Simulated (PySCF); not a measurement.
# Me2SiClSBu: NMR shifts in solvents, part 2 of 2

PySCF 2.14.0. Atoms count from 0.

## (7) Shielding tensors: wB97X-D/pcSseg-1 in chloroform

The job: settings as JSON, then the geometry in Å.

```
{"job": {"kind": "nmr", "xc": "wB97X-D", "basis": "pcSseg-1", "solvent": "chloroform", "pop": false}, "charge": 0, "multiplicity": 1}
C     -3.190487    -0.315216    -0.667942
C     -2.062209     0.638060    -0.307494
C     -1.339755     0.289373     0.988423
C     -0.711520    -1.094528     1.043994
S      0.382568    -1.543117    -0.357562
Si     1.988027    -0.136434    -0.202386
C      3.450073    -0.919033    -1.051757
C      1.623307     1.556113    -0.903398
Cl     2.419608     0.133650     1.828101
H     -3.720243     0.018507    -1.572854
H     -3.932652    -0.388690     0.144059
H     -2.812170    -1.329424    -0.870617
H     -1.328960     0.658690    -1.131208
H     -2.455721     1.664622    -0.218825
H     -2.047759     0.354971     1.834809
H     -0.561379     1.041994     1.197923
H     -0.132246    -1.217227     1.970521
H     -1.478423    -1.883462     1.029471
H      3.710918    -1.876105    -0.577594
H      4.325173    -0.252511    -1.010008
H      3.211785    -1.110414    -2.110406
H      0.766757     2.033521    -0.407568
H      1.395672     1.470333    -1.977702
H      2.501795     2.209318    -0.782155
```

Level: GIAO wB97X-D/pcSseg-1 NMR shielding, non-relativistic, IEF-PCM chloroform.

Standard output:

```text
coarse grid: 20688 points
cycle   1  E = -1385.3952828260  dE =  8.134e-01  |g| = 4.309e-01  |ddm| = 4.183e+00
cycle   2  E = -1385.4291205043  dE = -3.384e-02  |g| = 3.080e-01  |ddm| = 7.992e-01
cycle   3  E = -1385.4505246169  dE = -2.140e-02  |g| = 2.943e-02  |ddm| = 3.140e-01
cycle   4  E = -1385.4507839551  dE = -2.593e-04  |g| = 1.148e-02  |ddm| = 5.019e-02
cycle   5  E = -1385.4508188436  dE = -3.489e-05  |g| = 3.979e-03  |ddm| = 1.653e-02
cycle   6  E = -1385.4508237455  dE = -4.902e-06  |g| = 9.244e-04  |ddm| = 5.865e-03
final grid: 183248 points
cycle   7  E = -1385.5164168160  dE = -3.060e-04  |g| = 6.396e-03  |ddm| = 4.975e-02
cycle   8  E = -1385.5164237563  dE = -6.940e-06  |g| = 4.139e-03  |ddm| = 1.159e-02
cycle   9  E = -1385.5164271151  dE = -3.359e-06  |g| = 6.097e-04  |ddm| = 3.997e-03
cycle  10  E = -1385.5164272413  dE = -1.262e-07  |g| = 2.551e-04  |ddm| = 1.172e-03
cycle  11  E = -1385.5164272592  dE = -1.797e-08  |g| = 6.726e-05  |ddm| = 3.893e-04
cycle  12  E = -1385.5164272608  dE = -1.548e-09  |g| = 1.846e-05  |ddm| = 1.321e-04
cycle  13  E = -1385.5164272609  dE = -1.428e-10  |g| = 7.454e-06  |ddm| = 4.819e-05
converged SCF energy = -1385.5164272609

GIAO shielding tensors (ppm)
atom      isotropic    diamagn.    paramagn.     s11        s22        s33       span
  0 C      172.544     246.141     -73.596    159.191    172.260    186.182     26.991
  1 C      165.621     248.950     -83.328    156.847    165.721    174.295     17.448
  2 C      154.299     251.088     -96.789    144.033    157.018    161.846     17.813
  3 C      154.618     252.468     -97.850    129.764    156.372    177.718     47.954
  4 S      640.677    1062.303    -421.626    549.276    595.075    777.678    228.402
  5 Si     300.902     880.185    -579.283    284.656    290.508    327.540     42.884
  6 C      179.832     254.851     -75.019    173.462    174.625    191.408     17.945
  7 C      174.886     258.518     -83.633    163.999    173.341    187.317     23.318
  8 Cl     926.291    1151.063    -224.771    837.427    925.053   1016.394    178.966
  9 H       30.309      27.624       2.685     25.539     27.175     38.214     12.675
 10 H       30.811      28.354       2.456     26.318     28.056     38.057     11.739
 11 H       30.302      31.095      -0.793     24.656     31.590     34.659     10.003
 12 H       29.726      34.618      -4.892     24.648     29.864     34.665     10.017
 13 H       30.162      31.304      -1.143     24.486     28.939     37.060     12.574
 14 H       29.994      32.012      -2.018     24.963     27.902     37.118     12.155
 15 H       29.853      35.026      -5.173     25.049     29.936     34.575      9.526
 16 H       28.453      32.996      -4.542     22.966     28.117     34.277     11.311
 17 H       28.724      32.645      -3.921     23.170     26.979     36.024     12.854
 18 H       30.753      28.704       2.049     26.202     28.758     37.298     11.095
 19 H       30.753      26.976       3.777     26.211     28.024     38.022     11.811
 20 H       30.844      29.908       0.936     26.199     28.744     37.588     11.389
 21 H       30.633      34.942      -4.309     25.886     30.476     35.538      9.652
 22 H       30.881      32.296      -1.415     27.238     28.149     37.256     10.018
 23 H       30.657      29.317       1.340     26.222     28.000     37.749     11.527
```

Run time: 80 s. Hardware: 1 thread, shared host.

This run: δ C2 31.0, C3 30.7, C1 19.7, C0 12.7, H16 2.77, H14 1.44 ppm (means over like atoms).

## (8) Side by side: NMR shifts

Shifts (ppm) of some atoms, chosen among heavy atoms and hydrogens apart, means over like atoms, with basis size and wall time:

```
                           run    C3    C2    C1    C0   H16   H14    S4  functions  time
   PBE0/pcSseg-1 in chloroform  31.8  31.5  20.0  12.5  2.88  1.48  -144        249  59 s
     PBE0/pcSseg-1 in methanol  32.1  31.6  20.3  12.6  2.90  1.51  -147        249  59 s
        PBE0/pcSseg-1 in water  32.1  31.6  20.3  12.6  2.90  1.52  -147        249  58 s
   WP04/pcSseg-1 in chloroform  35.9  33.3  23.1  14.7  2.73  1.45  -119        249  61 s
wB97X-D/pcSseg-1 in chloroform  30.7  31.0  19.7  12.7  2.77  1.44  -147        249  80 s
```

## (9) Summary of results

The summary covers parts 1 to 2.

| quantity | value |
| --- | --- |
| point group | C1 |
| rotational constants (main isotopes) | 1.46, 0.58, 0.55 GHz |
| ¹³C shifts against TMS (PBE0/pcSseg-1, chloroform, means over atoms taken as alike) | 31.8, 31.5, 20.0, 12.5, 8.1 ppm |
| ¹H shifts against TMS (PBE0/pcSseg-1, chloroform, means over atoms taken as alike) | 2.88, 1.48, 1.47, 0.88, 0.62 ppm |
| ³³S shifts against CS2 (PBE0/pcSseg-1, chloroform) | -144 ppm |
| ²⁹Si shifts against TMS (PBE0/pcSseg-1, chloroform) | 51.1 ppm |
| shieldings of Cl (PBE0/pcSseg-1, chloroform) | Cl8 923.2 ppm |
| measured, and computed on the same scale | Si5 δ 31.5, 51.1 ppm |
| range of the shift of S4 (PBE0/pcSseg-1 runs) | -147 to -144 ppm |

The optimisation took 8 steps and gained 0.141 eV; among the close pairs (by a distance rule), Si5–Cl8 changed most, from 2.043 to 2.093 Å. No frequency check was run at this level, so the end point may be a saddle. At PBE0/pcSseg-1: The widest tensor belongs to S4: span 224 ppm, with a paramagnetic part of -422 ppm. The one measured ²⁹Si shift is missed by +19.6 ppm (computed less measured, unscaled). Vibration and temperature are missing from the calculation, and it holds one conformer, so part of the miss against the measured shifts is not the functional's. At one level, PBE0/pcSseg-1: Among the atoms with a shift in every run: Across the 3 runs the shift of S4 moves most, between -147 (PBE0/pcSseg-1 in water) and -144 ppm (PBE0/pcSseg-1 in chloroform).
